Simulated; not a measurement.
A first try at a rigid scan of one bond length of GeH4NS, SMILES [NH2][GeH2][S], using the program, Python API.

`scan_geh4ns.py`
```python
import dft as az
import numpy as np

GEOMETRY = '''
N    -1.09460    0.07980   -0.46820
Ge    0.47670   -0.04820    0.41940
S     0.83150   -2.15360    0.82230
H    -1.18430    1.14950   -0.70490
H    -1.03160   -0.37890   -1.41000
H     0.41540    0.75730    1.75290
H     1.64820    0.52610   -0.45720
'''

mol = az.Crystal.molecule()
for line in GEOMETRY.strip().splitlines():
    symbol, *xyz = line.split()
    mol = mol.atom(symbol, [float(v) for v in xyz])

symbols = [site.symbol for site in mol.cartesian_sites]
start = np.array([site.position_ang for site in mol.cartesian_sites])
axis = (start[4] - start[0]) / np.linalg.norm(start[4] - start[0])
moving = [4]
lengths, energies = [0.924, 0.966, 1.007, 1.049, 1.091, 1.133, 1.175, 1.238], []
for length in lengths:
    xyz = start.copy()
    xyz[moving] += (length - np.linalg.norm(start[4] - start[0])) * axis
    point = az.Crystal.molecule()
    for symbol, place in zip(symbols, xyz):
        point = point.atom(symbol, place.tolist())
    calc = point.calculation().basis(gaussian='def2-SVP').correlation('mp2').spin('collinear', total=1)
    report = calc.report
    energies.append(report['free_energy_ev'])
    print(f'r = {length:6.3f} A  E = {energies[-1]:.5f} eV  <S^2> = {abs(report["mean_field"]["state"]["spin_squared"]):.3f}')

fit = np.polynomial.Polynomial.fit(lengths, np.array(energies) - min(energies), 4).convert()
roots = [r.real for r in fit.deriv().roots() if abs(r.imag) < 1e-9 and fit.deriv(2)(r.real) > 0]
r_e = min(roots, key=lambda r: abs(r - lengths[int(np.argmin(energies))]))
print(f'minimum of the fit at {r_e:.4f} A, force constant {fit.deriv(2)(r_e):.2f} eV/A^2')
```

Output of `python scan_geh4ns.py`:
```text
Traceback (most recent call last):
  File "scan_geh4ns.py", line 31, in <module>
    report = calc.report
             ^^^^^^^^^^^
AttributeError: 'Calculation' object has no attribute 'report'
```

Why does it end like this?

The fault: the calculation is never run. The correction:

```diff
--- before
+++ after
@@ -30,3 +30,3 @@
     calc = point.calculation().basis(gaussian='def2-SVP').correlation('mp2').spin('collinear', total=1)
-    report = calc.report
+    report = calc.run().report
     energies.append(report['free_energy_ev'])
```

The mended script runs so:

Running `python scan_geh4ns.py` prints:
```text
r =  0.924 A  E = -68837.73033 eV  <S^2> = 0.758
r =  0.966 A  E = -68837.91695 eV  <S^2> = 0.758
r =  1.007 A  E = -68837.99034 eV  <S^2> = 0.758
r =  1.049 A  E = -68837.97950 eV  <S^2> = 0.758
r =  1.091 A  E = -68837.90191 eV  <S^2> = 0.758
r =  1.133 A  E = -68837.77367 eV  <S^2> = 0.758
r =  1.175 A  E = -68837.60751 eV  <S^2> = 0.758
r =  1.238 A  E = -68837.30858 eV  <S^2> = 0.758
minimum of the fit at 1.0217 A, force constant 45.24 eV/A^2
```

What to keep in mind:
- Total energies depend on the basis set; only differences at equal settings carry meaning.
- The rest of the molecule is held rigid at a force-field or estimated start geometry, and the basis set is modest; single-reference methods fail as a bond breaks.
- The species is open-shell (spin multiplicity 2).
- S² is that of the Hartree-Fock reference.
- Finished in 61 s on 1 thread of Arm Neoverse V1, with other jobs on the host, peak memory 0.3 GiB.

(Lines on the test bed's own set-up are left out of the output.)
